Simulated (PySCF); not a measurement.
# SbH3 (SMILES [H][Sb]([H])[H]) at QCISD(T)/STO-6G

What is the energy change on altering one bond length of SbH3 at QCISD(T)/STO-6G? Input form: a Python script.

Program for the calculation: PySCF 2.14.0.

10 further runs of the same task are left out: 10 set aside as unsound or not needed.

## Step 1: The system as given

SbH3 has 4 atoms, charge 0, and is taken as a singlet. SMILES: `[H][Sb]([H])[H]`. Geometry: a GFN2-xTB relaxation, a rough one for these elements and not checked as a minimum.

Bond lengths: Sb1–H2 1.686 Å, Sb1–H3 1.685 Å, Sb1–H4 1.686 Å. Angles: H2–Sb1–H3 88.9°, H2–Sb1–H4 88.6°, H3–Sb1–H4 88.8°.

## Step 2: A single-point energy at QCISD(T)/STO-6G

The input, input.py:

```python
from pyscf import gto, scf, cc

mol = gto.Mole()
mol.atom = '''
Sb    -0.010186     0.013152     1.408432
H      2.575338    -0.058506    -0.450511
H     -1.240889     2.250928    -0.494012
H     -1.324263    -2.205575    -0.463909
'''
mol.charge = 0
mol.basis = 'sto-6g'
mol.max_memory = 1860
mol.spin = 0
mol.verbose = 3
mol.unit = 'bohr'
mol.build()

mf = scf.RHF(mol)
mf.conv_tol = 1e-10
mf.kernel()
if not mf.converged:
    mf = mf.newton().run(mf.mo_coeff, mf.mo_occ)

mycc = cc.QCISD(mf, frozen=18)
mycc.kernel()
e_t = mycc.qcisd_t()
e_tot = mycc.e_tot + e_t
print('E = %.10f Eh' % e_tot)
```

Command:

```sh
OMP_NUM_THREADS=1 python input.py
```

Log:

```text
converged SCF energy = -6285.40254905723
E(QCISD) = -6285.461174239676  E_corr = -0.05862518244535438
QCISD(T) correction = -0.000135896994792087
E = -6285.4613101367 Eh
```

Run time: 1.9 s. Hardware: 1 thread of Arm Neoverse V1, shared host; peak memory 0.11 GiB.

## Step 3: The distorted shape, same level

The input, calc.py:

```python
from pyscf import gto, cc

system = gto.M(
    atom=[
    ('Sb', (0.776138, -1.414085, 1.953411)),
    ('H', (2.144338, -1.452005, 0.969701)),
    ('H', (-0.656650, 1.191140, -0.261420)),
    ('H', (0.080758, -2.588185, 0.962611)),
],
    basis='sto-6g',
    max_memory=1860,
    charge=0,
    verbose=3,
)

calc0 = system.RHF()
calc0.conv_tol = 1e-10
calc0.kernel()
if not calc0.converged:
    calc0 = calc0.newton().run(calc0.mo_coeff, calc0.mo_occ)

mycc = cc.QCISD(calc0, frozen=18)
mycc.kernel()
e_t = mycc.qcisd_t()
energy = mycc.e_tot + e_t
print('Final energy', energy)
```

Command:

```sh
OMP_NUM_THREADS=1 python calc.py
```

Log:

```text
converged SCF energy = -6285.09595606128
E(QCISD) = -6285.323241211882  E_corr = -0.2272851505995452
QCISD(T) correction = -0.00021697103728978
Final energy -6285.323458182919
```

It took 2 s on 1 thread of Arm Neoverse V1, shared host; peak memory 0.12 GiB.

## Step 4: What came out

Level: QCISD(T)/STO-6G, 18 core orbitals frozen.

```
                                                          quantity           value
                                         first shape: total energy  -6285.46131 Eh
                 first shape: dipole moment (Hartree–Fock density)          0.59 D
                  first shape: HOMO energy (Hartree–Fock orbitals)        -6.99 eV
                  first shape: LUMO energy (Hartree–Fock orbitals)         9.00 eV
                first shape: HOMO–LUMO gap (Hartree–Fock orbitals)        15.99 eV
         first shape: correlation energy (18 core orbitals frozen)       -58.8 mEh
                                       first shape: (T) correction       -0.14 mEh
                                        first shape: T1 diagnostic           0.004
                                     distorted shape: total energy  -6285.32346 Eh
             distorted shape: dipole moment (Hartree–Fock density)          1.59 D
              distorted shape: HOMO energy (Hartree–Fock orbitals)        -4.09 eV
              distorted shape: LUMO energy (Hartree–Fock orbitals)         0.88 eV
            distorted shape: HOMO–LUMO gap (Hartree–Fock orbitals)         4.97 eV
     distorted shape: correlation energy (18 core orbitals frozen)      -227.5 mEh
                                   distorted shape: (T) correction       -0.22 mEh
                                    distorted shape: T1 diagnostic           0.025
energy change with the Sb1–H3 bond stretched from 1.685 to 3.707 Å        3.751 eV
```

What this shows: One bond (distorted shape) is far stretched, which a spin-restricted single reference describes badly; perturbation theory on it can break down and give far too much correlation. With the Sb1–H3 bond stretched from 1.685 to 3.707 Å the energy rises by 3.75 eV (362 kJ/mol). The first shape isn't relaxed at this level, so the change isn't measured from a minimum. A restricted reference can't describe the breaking bond well at this length. The minimal basis adds a large error of its own. Mulliken charges (first shape) of the mean-field density run from -0.14 on H2 to +0.42 on Sb1. The triples (first shape) make up 0.2 % of the correlation energy. Relativity is left out (first shape) although the molecule holds a heavy atom. The T1 diagnostic (distorted shape) of 0.025 is above the customary mark for such species, so a single reference may not serve.
